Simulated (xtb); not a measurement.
**AuPHF3 (Au(PF3)H): GFN2-xTB**

What is the vertical singlet–triplet gap of AuPHF3 (Au(PF3)H) at GFN2-xTB? 

The results are computed with xtb 6.7.1.

17 further runs of the same task are left out: 1 that didn't finish, 16 set aside as unsound or not needed.

## 1. Starting point

The species is AuPHF3 (6 atoms), meant as a singlet with charge 0. As SMILES, `[H][Au]<-[P](F)(F)F`. Geometry: a GFN2-xTB relaxation, a rough one for these elements and not checked as a minimum.

Bond lengths: Au1–P2 2.309 Å, P2–F3 1.589 Å, P2–F4 1.586 Å, P2–F5 1.584 Å, Au1–H6 1.450 Å. Angles: Au1–P2–F3 124.5°, Au1–P2–F4 121.8°, Au1–P2–F5 119.4°, F3–P2–F4 94.7°, F3–P2–F5 94.6°, F4–P2–F5 94.6°, P2–Au1–H6 178.5°.

## 2. Energy and forces at GFN2-xTB

The input, xcontrol:

```
$chrg 0
$spin 0
$end
```

The input, coord:

```
$coord
     -0.048679344970      0.037548858096     -3.243960557316  au
     -0.015250089826      0.050172228609      1.119889495976  p
     -2.056853503088      1.433961977889      2.832151440238  f
      2.338857332666      1.059966280564      2.677137206235  f
     -0.183360125872     -2.547350815996      2.598033270658  f
     -0.034714268909     -0.034298529162     -5.983269753051  h
$end
```

Command:

```console
xtb coord --grad -I xcontrol --parallel 1 > coord.out
```

Log:

```text
* xtb version 6.7.1
[...]
          :  # basis functions                  33          :
[...]
          :  # electrons                        38          :
[...]
          :  Hamiltonian                  GFN2-xTB          :
[...]
          :  net charge                          0          :
          :  unpaired electrons                  0          :
[...]
   *** convergence criteria satisfied after 11 iterations ***
[...]
         ::                     SUMMARY                     ::
         :::::::::::::::::::::::::::::::::::::::::::::::::::::
         :: total energy             -21.235394092012 Eh    ::
         :: gradient norm              0.000836325817 Eh/a0 ::
         :: HOMO-LUMO gap              4.022171984396 eV    ::
         ::.................................................::
         :: SCC energy               -21.274926821976 Eh    ::
         :: -> isotropic ES            0.052260364403 Eh    ::
         :: -> anisotropic ES          0.006466922668 Eh    ::
         :: -> anisotropic XC         -0.000705118410 Eh    ::
         :: -> dispersion             -0.004396259390 Eh    ::
         :: repulsion energy           0.039532729963 Eh    ::
         :: add. restraining           0.000000000000 Eh    ::
         :: total charge               0.000000000000 e     ::
         :::::::::::::::::::::::::::::::::::::::::::::::::::::
[...]
        19        2.0000           -0.3959161             -10.7734 (HOMO)
        20                         -0.2481040              -6.7513 (LUMO)
[...]
     #   Z          covCN         q      C6AA      α(0)
     1  79 au       1.850     0.188   279.419    32.021
     2  15 p        3.143     0.503   139.787    21.239
     3   9 f        0.740    -0.145    10.687     3.861
     4   9 f        0.740    -0.144    10.678     3.859
     5   9 f        0.740    -0.143    10.673     3.858
     6   1 h        0.928    -0.258    16.459     6.344
[...]
     #   Z sym  total        # sym  WBO       # sym  WBO       # sym  WBO
 ---------------------------------------------------------------------------
     1  79 au   1.481 --     6 h    0.840     2 p    0.575
     2  15 p    4.411 --     5 f    1.254     4 f    1.251     3 f    1.248
                             1 au   0.575
     3   9 f    1.355 --     2 p    1.248
     4   9 f    1.357 --     2 p    1.251
     5   9 f    1.358 --     2 p    1.254
     6   1 h    0.933 --     1 au   0.840
 ---------------------------------------------------------------------------
[...]
molecular dipole:
                 x           y           z       tot (Debye)
 q only:       -0.020       0.046       0.332
   full:       -0.016       0.048       0.921       2.345
molecular quadrupole (traceless):
[...]
          | TOTAL ENERGY              -21.235394092012 Eh   |
          | GRADIENT NORM               0.000836325817 Eh/α |
          | HOMO-LUMO GAP               4.022171984396 eV   |
           -------------------------------------------------
[...]
```

Standard error:

```text
normal termination of xtb
```

Run time: 0.039 s. Hardware: 1 thread of Intel Xeon Platinum 8488C (Sapphire Rapids), shared host.

## 3. The triplet

The input, coord:

```
$coord angs
    -0.0257600     0.0198700    -1.7166300  Au
    -0.0080700     0.0265500     0.5926200  P
    -1.0884400     0.7588200     1.4987100  F
     1.2376700     0.5609100     1.4166800  F
    -0.0970300    -1.3480000     1.3748200  F
    -0.0183700    -0.0181500    -3.1662100  H
$end
```

Command:

```console
xtb --chrg 0 --uhf 2 --gfn2 --json --grad -- coord | tee out.txt
```

Log, shortened:

```text
* xtb version 6.7.1
[...]
          :  # basis functions                  33          :
[...]
          :  # electrons                        38          :
[...]
          :  Hamiltonian                  GFN2-xTB          :
[...]
          :  net charge                          0          :
          :  unpaired electrons                  2          :
[...]
   *** convergence criteria satisfied after 15 iterations ***
[...]
         ::                     SUMMARY                     ::
         :::::::::::::::::::::::::::::::::::::::::::::::::::::
         :: total energy             -21.026066350879 Eh    ::
         :: gradient norm              0.143148781291 Eh/a0 ::
         :: HOMO-LUMO gap              0.003617223760 eV    ::
         ::.................................................::
         :: SCC energy               -21.065599080844 Eh    ::
         :: -> isotropic ES            0.043658269796 Eh    ::
         :: -> anisotropic ES         -0.000955860507 Eh    ::
         :: -> anisotropic XC         -0.003706756970 Eh    ::
         :: -> dispersion             -0.003890356023 Eh    ::
         :: repulsion energy           0.039532729965 Eh    ::
         :: add. restraining           0.000000000000 Eh    ::
         :: total charge              -0.000000000001 e     ::
         :::::::::::::::::::::::::::::::::::::::::::::::::::::
[...]
        20        0.5175           -0.2126624              -5.7868 (HOMO)
        21        0.4825           -0.2125295              -5.7832 (LUMO)
[...]
molecular dipole:
                 x           y           z       tot (Debye)
 q only:       -0.029       0.023      -1.941
   full:       -0.033       0.025      -1.680       4.271
molecular quadrupole (traceless):
[...]
          | TOTAL ENERGY              -21.026066350879 Eh   |
          | GRADIENT NORM               0.143148781291 Eh/α |
          | HOMO-LUMO GAP               0.003617223760 eV   |
           -------------------------------------------------
[...]
```

Standard error:

```text
normal termination of xtb
```

It took 0.043 s on 1 thread of Intel Xeon Platinum 8488C (Sapphire Rapids), shared host.

## 4. Results

At GFN2-xTB:

| quantity | value |
| --- | --- |
| singlet: total energy | -21.23539 Eh |
| singlet: dipole moment | 2.35 D |
| singlet: HOMO energy | -10.77 eV |
| singlet: LUMO energy | -6.75 eV |
| singlet: HOMO–LUMO gap | 4.02 eV |
| singlet: dispersion energy | -11.54 kJ/mol |
| singlet: largest force on an atom | 0.029 eV/Å |
| singlet: mean polarisability (D4 model) | 71.2 bohr³ |
| triplet: total energy | -21.02607 Eh |
| triplet: dipole moment | 4.27 D |
| triplet: HOMO energy (partly filled) | -5.79 eV |
| triplet: LUMO energy | -5.78 eV |
| triplet: dispersion energy | -10.21 kJ/mol |
| triplet: largest force on an atom | 5.521 eV/Å |
| triplet: mean polarisability (D4 model) | 68.3 bohr³ |
| vertical energy of the triplet above the singlet | 5.696 eV |

**Reading.** The method runs without spin polarisation, so open shells lack the exchange term that lowers high spin: such gaps come out too high and can have the wrong sign. At this shape the triplet lies 5.70 eV (550 kJ/mol) above the singlet.
